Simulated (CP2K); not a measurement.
**PBE/TZV2P-MOLOPT-PBE-GTH (core potential) run of BBr2Cl (dibromo(chloro)borane)**

What is the vertical singlet–triplet gap of BBr2Cl (dibromo(chloro)borane) at PBE/TZV2P-MOLOPT-PBE-GTH (core potential)? 

The calculation is run with CP2K 2026.2.

3 further runs of the same task are left out: 2 that didn't finish, 1 set aside as unsound or not needed.

## 1. The system as given

BBr2Cl has 4 atoms, charge 0, and is taken as a singlet. SMILES: `ClB(Br)Br`. Geometry: relaxed at PBE0-D4/def2-TZVP.

Bond lengths: Cl1–B2 1.732 Å, B2–Br3 1.899 Å, B2–Br4 1.899 Å. Angles: Cl1–B2–Br3 120.0°, Cl1–B2–Br4 120.0°, Br3–B2–Br4 119.9°.

## 2. A single-point energy at PBE/TZV2P-MOLOPT-PBE-GTH (core potential)

run.inp reads:

```
&GLOBAL
 PROJECT_NAME run
 RUN_TYPE ENERGY
 PRINT_LEVEL MEDIUM
&END GLOBAL
&FORCE_EVAL
 METHOD QUICKSTEP
 &DFT
  BASIS_SET_FILE_NAME BASIS_MOLOPT_UZH
  POTENTIAL_FILE_NAME POTENTIAL_UZH
  CHARGE 0
  MULTIPLICITY 1
  # Quickstep
  &QS
   METHOD GPW
   EPS_DEFAULT 1.0E-10
  &END QS
  &MGRID
   CUTOFF 400
   REL_CUTOFF 50
   NGRIDS 4
  &END MGRID
  &POISSON
   PERIODIC NONE
   POISSON_SOLVER MULTIPOLE
  &END POISSON
  &SCF
   SCF_GUESS ATOMIC
   EPS_SCF 1.0E-06
   MAX_SCF 100
   ADDED_MOS 5
   &DIAGONALIZATION
    ALGORITHM STANDARD
   &END DIAGONALIZATION
   &MIXING
    METHOD DIRECT_P_MIXING
    ALPHA 0.4
   &END MIXING
  &END SCF
  # exchange and correlation
  &XC
   &XC_FUNCTIONAL PBE
   &END XC_FUNCTIONAL
  &END XC
  &PRINT
   &MOMENTS
    PERIODIC F
    REFERENCE COM
    MAX_MOMENT 1
   &END MOMENTS
   &MO ON
    ENERGIES T
    OCCUPATION_NUMBERS T
    NDIGITS 6
    &EACH
     QS_SCF 0
    &END EACH
    ADD_LAST NUMERIC
   &END MO
   &HIRSHFELD OFF
   &END HIRSHFELD
  &END PRINT
 &END DFT
 &SUBSYS
  &CELL
   ABC [angstrom] 9.4 9.8 9.2
   PERIODIC NONE
  &END CELL
  &COORD
   Cl     4.392635     3.515665     5.557850
   B      4.591115     5.121565     4.939330
   Br     5.879425     6.284335     5.709950
   Br     3.520575     5.720875     3.490050
  &END COORD
  &KIND Cl
   BASIS_SET TZV2P-MOLOPT-PBE-GTH-q7
   POTENTIAL GTH-PBE-q7
  &END KIND
  &KIND B
   BASIS_SET TZV2P-MOLOPT-PBE-GTH-q3
   POTENTIAL GTH-PBE-q3
  &END KIND
  &KIND Br
   BASIS_SET TZV2P-MOLOPT-PBE-GTH-q7
   POTENTIAL GTH-PBE-q7
  &END KIND
 &END SUBSYS
&END FORCE_EVAL
```

Launch:

```sh
$ OMP_NUM_THREADS=1 cp2k.psmp -i run.inp > run.out 2>&1
```

Output:

```text
CP2K| version string:                                       CP2K version 2026.2
[...]
 GLOBAL| Method name                                                        CP2K
[...]
 GLOBAL| Run type                                                         ENERGY
[...]
 DFT| Spin restricted Kohn-Sham (RKS) calculation                            RKS
 DFT| Multiplicity                                                             1
[...]
 DFT| Charge                                                                   0
[...]
 FUNCTIONAL| PBE:
 QS| Method:                                                                 GPW
[...]
 QS| Density cutoff [a.u.]:                                                200.0
[...]
 QS| Relative density cutoff [a.u.]:                                        25.0
[...]
                             - Atoms:                                          4
[...]
                             - Spherical basis functions:                    116
[...]
 Number of electrons:                                                         24
[...]
     1 P_Mix/Diag. 0.40E+00    0.9     1.01165828       -44.7771412727 -4.48E+01
[...]
    13 DIIS/Diag.  0.32E-06    0.9     0.00000027       -44.7303064229 -3.03E-12
  *** SCF run converged in    13 steps ***
[...]
  Overlap energy of the core charge distribution:               0.00000060849977
  Self energy of the core charge distribution:                -94.99805666683507
  Core Hamiltonian energy:                                     22.03401377207394
  Hartree energy:                                              37.39702898220194
  Exchange-correlation energy:                                 -9.16329311884552
  Total energy:                                               -44.73030642290495
[...]
                     Mulliken Population Analysis
 #  Atom  Element  Kind  Atomic population                           Net charge
       1     Cl       1          7.226730                             -0.226730
       2     B        2          2.537636                              0.462364
       3     Br       3          7.118150                             -0.118150
       4     Br       3          7.117485                             -0.117485
 # Total charge                             24.000000                 -0.000000
[...]
  Dipole moment [Debye]
    X= -0.1167968E-02 Y= -0.1994919E-01 Z= -0.6146502E-02  Total=      0.0209073
 ENERGY| Total FORCE_EVAL ( QS ) energy [hartree]            -44.730306422904945
[...]
```

Run time: 13 s. Hardware: 1 thread of Arm Neoverse V2, shared host; peak memory 0.72 GiB.

## 3. The triplet, same level

mol.inp reads:

```
&GLOBAL
 PROJECT mol
 RUN_TYPE ENERGY
 PRINT_LEVEL MEDIUM
&END GLOBAL

&FORCE_EVAL
 METHOD QUICKSTEP
 &DFT
  BASIS_SET_FILE_NAME BASIS_MOLOPT_UZH
  POTENTIAL_FILE_NAME POTENTIAL_UZH
  CHARGE 0
  MULTIPLICITY 3
  SPIN_POLARIZED T
  &QS
   METHOD GPW
   EPS_DEFAULT 1.0E-10
  &END QS
  &MGRID
   CUTOFF 400
   REL_CUTOFF 50
   NGRIDS 4
  &END MGRID
  # cluster boundary conditions
  &POISSON
   PERIODIC NONE
   POISSON_SOLVER MULTIPOLE
  &END POISSON
  &SCF
   SCF_GUESS ATOMIC
   EPS_SCF 1.0E-06
   MAX_SCF 50
   &OT ON
    MINIMIZER DIIS
    PRECONDITIONER FULL_ALL
   &END OT
   &OUTER_SCF
    EPS_SCF 1.0E-06
    MAX_SCF 8
   &END OUTER_SCF
  &END SCF
  &XC
   &XC_FUNCTIONAL PBE
   &END XC_FUNCTIONAL
  &END XC
  &PRINT
   &MOMENTS
    PERIODIC F
    REFERENCE COM
    MAX_MOMENT 1
   &END MOMENTS
   &MO_CUBES
    NLUMO 3
    NHOMO -1
    WRITE_CUBE F
   &END MO_CUBES
   &HIRSHFELD OFF
   &END HIRSHFELD
  &END PRINT
 &END DFT
 &SUBSYS
  &CELL
   ABC [angstrom] 9.4 9.8 9.2
   PERIODIC NONE
  &END CELL
  &COORD
   UNIT bohr
   Cl    -0.3841813    -3.1084861     1.1972360
   B     -0.0091085    -0.0737749     0.0284026
   Br     2.4254446     2.1235419     1.4846633
   Br    -2.0321359     1.0587569    -2.7103397
  &END COORD
  &TOPOLOGY
   &CENTER_COORDINATES
   &END CENTER_COORDINATES
  &END TOPOLOGY
  &KIND Cl
   BASIS_SET TZV2P-MOLOPT-PBE-GTH-q7
   POTENTIAL GTH-PBE-q7
  &END KIND
  &KIND B
   BASIS_SET TZV2P-MOLOPT-PBE-GTH-q3
   POTENTIAL GTH-PBE-q3
  &END KIND
  &KIND Br
   BASIS_SET TZV2P-MOLOPT-PBE-GTH-q7
   POTENTIAL GTH-PBE-q7
  &END KIND
 &END SUBSYS
&END FORCE_EVAL
```

Launch:

```sh
$ OMP_NUM_THREADS=1 cp2k.psmp -i mol.inp > mol.out 2>&1
```

Output, shortened:

```text
CP2K| version string:                                       CP2K version 2026.2
[...]
 GLOBAL| Method name                                                        CP2K
[...]
 GLOBAL| Run type                                                         ENERGY
[...]
 DFT| Spin unrestricted (spin-polarized) Kohn-Sham calculation               UKS
 DFT| Multiplicity                                                             3
[...]
 DFT| Charge                                                                   0
[...]
 FUNCTIONAL| PBE:
 QS| Method:                                                                 GPW
[...]
 QS| Density cutoff [a.u.]:                                                200.0
[...]
 QS| Relative density cutoff [a.u.]:                                        25.0
[...]
                             - Atoms:                                          4
[...]
                             - Spherical basis functions:                    116
[...]
 Number of electrons:                                                         13
[...]
     1 OT DIIS     0.15E+00    1.4     0.04319990       -43.7565478053 -4.38E+01
[...]
    22 OT DIIS     0.15E+00    1.5     0.00000090       -44.5729188292 -8.99E-09
  *** SCF run converged in    22 steps ***
[...]
  Overlap energy of the core charge distribution:               0.00000060849984
  Self energy of the core charge distribution:                -94.99805666683507
  Core Hamiltonian energy:                                     22.19127045840651
  Hartree energy:                                              37.39666591339909
  Exchange-correlation energy:                                 -9.16279914266488
  Total energy:                                               -44.57291882919452
[...]
                     Mulliken Population Analysis
 #  Atom  Element  Kind  Atomic population (alpha,beta) Net charge  Spin moment
       1     Cl       1         3.763599     3.475874    -0.239473     0.287725
       2     B        2         1.684920     0.925761     0.389319     0.759158
       3     Br       3         3.775781     3.299429    -0.075210     0.476353
       4     Br       3         3.775700     3.298936    -0.074636     0.476764
[...]
  Dipole moment [Debye]
    X=  0.7837674E-01 Y=  0.6427575E+00 Z= -0.2559243E+00  Total=      0.6962596
[...]
 HOMO - LUMO gap [eV] :    0.455820
 ENERGY| Total FORCE_EVAL ( QS ) energy [hartree]            -44.572918829194521
[...]
```

Run time: 1.8 min. Hardware: 1 thread of Arm Neoverse V2, shared host; peak memory 0.92 GiB.

## 4. Summary of results

At PBE/TZV2P-MOLOPT-PBE-GTH (core potential):

| quantity | value |
| --- | --- |
| singlet: total energy | -44.73031 Eh |
| singlet: dipole moment | 0.02 D |
| singlet: HOMO energy | -7.02 eV |
| singlet: LUMO energy | -2.70 eV |
| singlet: HOMO–LUMO gap | 4.31 eV |
| triplet: total energy | -44.57292 Eh |
| triplet: dipole moment | 0.70 D |
| triplet: HOMO energy (highest over α and β) | -2.73 eV |
| triplet: ⟨S²⟩ | 2.006 |
| vertical energy of the triplet above the singlet | 4.283 eV |

In words: At this shape the triplet lies 4.28 eV (99 kcal/mol) above the singlet.
